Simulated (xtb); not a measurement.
**doublet CH4BClOSi+: GFN1-xTB (ALPB ethanol, symmetry threshold 0.01)**

Aim: an optimisation with harmonic vibrations of doublet CH4BClOSi+. 

The calculation is run with xtb 6.7.1.

4 further runs of the same task are left out: 4 set aside as unsound or not needed.

**1. The molecule**

The species is CH4BClOSi+ (9 atoms), meant as a doublet with charge +1. SMILES of the parent species: `Cl[SiH]1BCO1`. The shape was relaxed beforehand at GFN2-xTB. The run starts from this shape.

Bond lengths: Cl1–Si2 2.021 Å, Si2–B3 1.964 Å, B3–C4 1.570 Å, Si2–O5 1.664 Å, C4–O5 1.448 Å, Si2–H6 1.465 Å, B3–H7 1.163 Å, C4–H8 1.095 Å, C4–H9 1.095 Å. Some angles: Cl1–Si2–B3 124.3°, Cl1–Si2–O5 109.6°, B3–Si2–O5 77.9°, Si2–B3–C4 83.8°, B3–C4–O5 98.8°, Si2–O5–C4 99.4°, Cl1–Si2–H6 106.6°, B3–Si2–H6 123.8°, O5–Si2–H6 108.2°, Si2–B3–H7 146.8°.

**2. An optimisation with harmonic vibrations at GFN1-xTB (ALPB ethanol, symmetry threshold 0.01)**

The input, xcontrol:

```
$symmetry
   desy=0.01
$thermo
   sthr=25
$end
```

The input, mol.coord:

```
$coord
     -2.298133734680      5.011175737283     -0.154409521643  cl
      0.225104175965      2.205348181961     -0.743285976599  si
      1.140468613473     -0.346424593166      1.790496605822  b
     -0.403947856400     -2.173619680328      0.036717378601  c
     -1.268195202236     -0.348616675471     -1.808656873879  o
      1.942411688980      3.090080158988     -2.725287427890  h
      2.206973346428     -0.777924656463      3.662969530930  h
      0.679961254163     -3.637647200860     -0.946431534996  h
     -2.057193653790     -3.109865591513      0.855384530312  h
$end
```

Started as:

```bash
$ xtb mol.coord -I xcontrol -v --json --alpb ethanol --chrg 1 -u 1 --gfn 1 --ohess tight > out.txt 2> xtb.err
```

The program printed:

```text
* xtb version 6.7.1
[...]
      * Solvation model:               ALPB
        Solvent                        ethanol
[...]
        Solvent mass                       4.6070E+01 g/mol
[...]
          :  # basis functions                  40          :
[...]
          :  # electrons                        27          :
[...]
          :  Hamiltonian                  GFN1-xTB          :
[...]
          :  net charge                          1          :
          :  unpaired electrons                  1          :
[...]
   *** convergence criteria satisfied after 11 iterations ***
[...]
   *** GEOMETRY OPTIMIZATION CONVERGED AFTER 10 ITERATIONS ***
[...]
   *** convergence criteria satisfied after 3 iterations ***
[...]
         ::                     SUMMARY                     ::
         :::::::::::::::::::::::::::::::::::::::::::::::::::::
         :: total energy             -16.137893424294 Eh    ::
         :: total w/o Gsasa/hb       -16.133572917479 Eh    ::
         :: gradient norm              0.000253946048 Eh/a0 ::
         :: HOMO-LUMO gap              2.049059595355 eV    ::
         ::.................................................::
         :: HOMO orbital eigv.       -12.091430452032 eV    ::
         :: LUMO orbital eigv.       -10.042370856678 eV    ::
         ::.................................................::
         :: SCC energy               -16.252194220984 Eh    ::
         :: -> electrostatic           0.130356788499 Eh    ::
         :: -> Gsolv                  -0.075254543639 Eh    ::
         ::    -> Gelec               -0.070934036824 Eh    ::
         ::    -> Gsasa               -0.005797135860 Eh    ::
         ::    -> Ghb                 -0.002492913698 Eh    ::
         ::    -> Gshift               0.003969542743 Eh    ::
[...]
        14        1.0000           -0.4443519             -12.0914 (HOMO)
        15                         -0.3690503             -10.0424 (LUMO)
[...]
     #   Z sym  total        # sym  WBO       # sym  WBO       # sym  WBO
 ---------------------------------------------------------------------------
     1  17 cl   1.803 --     2 si   1.674
     2  14 si   4.474 --     1 cl   1.674     5 o    1.325     6 h    0.855
                             3 b    0.522
     3   5 b    2.753 --     4 c    1.076     7 h    0.943     2 si   0.522
     4   6 c    3.875 --     3 b    1.076     8 h    0.927     9 h    0.917
                             5 o    0.853
     5   8 o    2.293 --     2 si   1.325     4 c    0.853
     6   1 h    0.984 --     2 si   0.855
     7   1 h    0.998 --     3 b    0.943
     8   1 h    0.993 --     4 c    0.927
     9   1 h    0.993 --     4 c    0.917
 ---------------------------------------------------------------------------
Molecule has no symmetry elements
[...]
 projected vibrational frequencies (cm⁻¹)
eigval :       -0.00    -0.00    -0.00     0.00     0.00     0.00
eigval :       85.52   147.78   232.68   267.80   394.43   444.48
eigval :      541.23   650.03   670.19   744.92   765.82   846.35
eigval :      973.36  1003.56  1134.64  1200.79  1338.86  2219.76
eigval :     2570.96  2988.72  3013.76
 reduced masses (amu)
   1: 11.49   2: 24.93   3: 23.85   4: 22.46   5: 24.66   6: 22.91   7: 20.52   8: 13.64
   9: 18.22  10: 17.84  11:  6.04  12:  7.72  13:  4.36  14: 10.66  15: 19.83  16:  5.43
[...]
         ::                  THERMODYNAMIC                  ::
         :::::::::::::::::::::::::::::::::::::::::::::::::::::
         :: total free energy         -16.117995416533 Eh   ::
         ::.................................................::
         :: total energy              -16.137893424006 Eh   ::
         :: zero point energy           0.050656539618 Eh   ::
         :: G(RRHO) w/o ZPVE           -0.030758532146 Eh   ::
         :: G(RRHO) contrib.            0.019898007473 Eh   ::
         :::::::::::::::::::::::::::::::::::::::::::::::::::::
[...]
          | TOTAL ENERGY              -16.137893424006 Eh   |
          | TOTAL ENTHALPY            -16.079662185542 Eh   |
          | TOTAL FREE ENERGY         -16.117995416533 Eh   |
          | GRADIENT NORM               0.000253946386 Eh/α |
[...]
```

Standard error:

```text
normal termination of xtb
```

Wall time 0.5 s (1 thread of Intel Xeon Platinum 8488C (Sapphire Rapids), shared host).

**3. Results**

At GFN1-xTB (ALPB ethanol, symmetry threshold 0.01):

| quantity | value |
| --- | --- |
| total energy at the end | -16.13789 Eh |
| HOMO energy (partly filled) | -12.09 eV |
| LUMO energy | -10.04 eV |
| dispersion energy | -8.39 kJ/mol |
| solvent term in the energy | -197.6 kJ/mol |
| lowest harmonic wavenumber | 86 cm⁻¹ |
| highest harmonic wavenumber | 3014 cm⁻¹ |
| zero-point energy | 133.0 kJ/mol |

What this shows: At the final geometry: Bond lengths: Cl1–Si2 1.961 Å, Si2–B3 2.221 Å, B3–C4 1.550 Å, Si2–O5 1.636 Å, C4–O5 1.462 Å, Si2–H6 1.443 Å, B3–H7 1.180 Å, C4–H8 1.094 Å, C4–H9 1.095 Å. Some angles: Cl1–Si2–B3 124.3°, Cl1–Si2–O5 118.6°, B3–Si2–O5 72.5°, Si2–B3–C4 79.9°, B3–C4–O5 101.2°, Si2–O5–C4 105.9°, Cl1–Si2–H6 116.5°, B3–Si2–H6 104.4°, O5–Si2–H6 112.7°, Si2–B3–H7 138.9°. All 21 modes are real, so the shape is a minimum at this level. Mulliken charges run from -0.43 on O5 to +0.53 on Si2.
